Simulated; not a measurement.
**AlSiH₇ (built from SMILES [AlH3].[SiH4]): search for a transition state**

Wanted: the transition state of a four-centre ligand exchange (form Al1–Si6, H2–H5 and break Al1–H2, H5–Si6). The guess is relaxed with those distances held, a saddle search follows, and vibrations and two downhill relaxations check it.

The runs use an electronic-structure code, Gaussian basis; PBE0-D4, def2-SVP first, then def2-TZVP.

153 further runs of the same task are left out: 1 that didn't finish, 152 set aside as unsound or not needed.

**1. Where the work starts**

The guess: 9 atoms, charge 0, spin multiplicity 1.

Atoms are counted from 1 here; the program's logs count them from 0.

Bond lengths: Al1–H3 1.551 Å, Al1–H4 1.572 Å, Al1–H5 1.836 Å, Al1–Si6 2.709 Å, Si6–H7 1.477 Å, Si6–H8 1.476 Å, Si6–H9 1.479 Å. Angles: H3–Al1–H4 116.5°, H3–Al1–H5 92.6°, H3–Al1–Si6 135.8°, H4–Al1–H5 150.5°, H4–Al1–Si6 107.6°, H5–Al1–Si6 43.8°, Al1–Si6–H7 115.5°, Al1–Si6–H8 107.2°, Al1–Si6–H9 121.1°, H7–Si6–H8 104.3°, H7–Si6–H9 103.8°, H8–Si6–H9 103.2°.

Coordinates:

```xyz
9
AlH7Si
Al   -0.9649   -0.7894   -0.7816
H     0.9901   -1.0326   -1.1717
H    -0.5956   -1.9416   -1.7518
H    -2.4955   -0.4711   -0.6201
H     0.7963   -0.3670   -0.4792
Si    0.3929    0.8474    0.8972
H     0.9428    2.0735    0.2830
H    -0.5720    1.3433    1.8977
H     1.5061    0.3375    1.7265
```

Distances that are to change: Al1–Si6 2.71 Å, H2–H5 0.98 Å, Al1–H2 2.01 Å, H5–Si6 1.88 Å.

**2. Relaxing the guess with the reacting distances held**

hold/in.yaml reads:

```yaml
crystal:
  periodic: [false, false, false]
  atoms:
    - {symbol: Al, position_ang: [-0.964900, -0.789400, -0.781600]}
    - {symbol: H, position_ang: [0.990100, -1.032600, -1.171700]}
    - {symbol: H, position_ang: [-0.595600, -1.941600, -1.751800]}
    - {symbol: H, position_ang: [-2.495500, -0.471100, -0.620100]}
    - {symbol: H, position_ang: [0.796300, -0.367000, -0.479200]}
    - {symbol: Si, position_ang: [0.392900, 0.847400, 0.897200]}
    - {symbol: H, position_ang: [0.942800, 2.073500, 0.283000]}
    - {symbol: H, position_ang: [-0.572000, 1.343300, 1.897700]}
    - {symbol: H, position_ang: [1.506100, 0.337500, 1.726500]}
basis:
  gaussian: {orbitals: def2-SVP}
hamiltonian: {xc: pbe0, dispersion: d4}
relax: {f_tol: 0.08, max_steps: 120, escape_saddle: false, constraints: [{distance: [0, 5]}, {distance: [1, 4]}, {distance: [0, 1]}, {distance: [4, 5]}]}
```

Started as:

```
$ dft run in.yaml --threads 2 --pin off --events-out ev --progress --plain --max-ram 4352MiB
```

The runs that follow: A starting Hessian; Saddle search in the small basis; Saddle search in triple zeta; Vibrations at the point found; Relaxing after a step of 0.30 Å one way along the mode; Relaxing after a step of 0.30 Å the other way along the mode.

**Question.** What will these runs give? Wanted: imaginary mode; barrier from the start side; barrier from the end side; energy of the step; pairs that change; zero-point energy at the saddle.

**Answer**, as computed:

```
                       quantity                                                       value
                 imaginary mode                                                  1146i cm⁻¹
    barrier from the start side                                                    1.043 eV
      barrier from the end side                                                    0.872 eV
             energy of the step                                                   +0.171 eV
              pairs that change  Al1–Si6 formed, H2–H5 formed, Al1–H2 broken, H5–Si6 broken
zero-point energy at the saddle                                                    1.381 eV
```

What this shows: The point has a single imaginary mode (1146i cm⁻¹), as a transition state must. The two relaxations end on the structures that were planned. At PBE0-D4/def2-TZVP the electronic barrier is 1.043 eV, about 41 kT at 298 K, and the step runs 0.171 eV uphill. With so stiff a mode tunnelling counts: Wigner's rough correction is a factor of 2.3 at 298 K. Lower complexes than these ends may exist.

Run times: 160 of the runs behind this (inputs of 2 to 9 atoms) needed 0.05 to 36 s of wall time each (median 0.9 s), on 2 threads of Intel Xeon 6975P-C. Of these: PBE0-D4/def2-SVP (5 runs, 9 atoms), 0.4 to 31 s each; PBE0-D4/def2-TZVP relaxation (4 runs, 2 to 7 atoms), 0.1 to 4.6 s each; PBE0-D4/def2-TZVP (2 runs, 9 atoms), 9 to 10 s each; PBE0-D4/def2-TZVP vibrational analysis (7 runs, 2 to 9 atoms), 0.15 to 36 s each. This isn't a like-for-like benchmark. The hosts were shared, so the times are rough. The program was a development build.
